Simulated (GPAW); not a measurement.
Crystal: GaSn.

```
CELL_PARAMETERS angstrom
0.00000 2.90288 3.09822
2.72925 0.00000 3.09822
2.72925 2.90288 0.00000
ATOMIC_POSITIONS crystal
Ga 0.50000 0.50000 0.50000
Sn 0.00000 0.00000 0.00000
```

The cell was built by a generator and needn't be a form met in nature.

```yaml
Program: GPAW 26.7.0
Task: relaxation of cell and atoms
Functional: PBE
Potentials_or_basis: GPAW PAW data sets (gpaw-data 1.2.1)
Cutoff: 600 eV
Basis: pw
k_mesh: 8 × 8 × 8
Occupations: fermi-dirac, width 0.05 eV
Spin: no spin polarisation
```

At the start: pressure 1.0 GPa; volume 24.55 Å³/atom.

Question: How do energy, volume and symmetry change on relaxing?

Answer: Over 7 steps the energy falls by 59.1 meV/atom and the volume is 24.37 Å³/atom (-0.7 %); space group Fm-3m (No. 225, to 0.05 Å).

Step by step:
| step | energy change (eV) | largest force (eV/Å) | pressure (GPa) | volume (Å³) |
| --- | --- | --- | --- | --- |
| 1 | 0.0000 | 0.0000 | 0.97 | 49.09 |
| 2 | -0.0199 | 0.0000 | 0.64 | 49.25 |
| 3 | -0.1094 | 0.0000 | -1.53 | 50.48 |
| 4 | -0.1128 | 0.0000 | -1.25 | 50.14 |
| 5 | -0.1156 | 0.0000 | -0.78 | 49.61 |
| 6 | -0.1175 | 0.0000 | -0.29 | 49.09 |
| 7 | -0.1182 | 0.0000 | 0.03 | 48.75 |

Final structure:
```
Ga Sn
1.0
     0.00000    2.89706    2.90432
     2.89682    0.00000    2.90432
     2.89682    2.89706    0.00000
Ga Sn
1 1
Cartesian
  2.8968 2.8971 2.9043
  0.0000 0.0000 0.0000
```

Caveat: the real-space grid changes only in steps as the cell moves.

The PBE cell relaxation behind this (2 atoms in its input) took 5.2 min (wall time) on one thread of Arm Neoverse V1. The host was shared with other jobs.
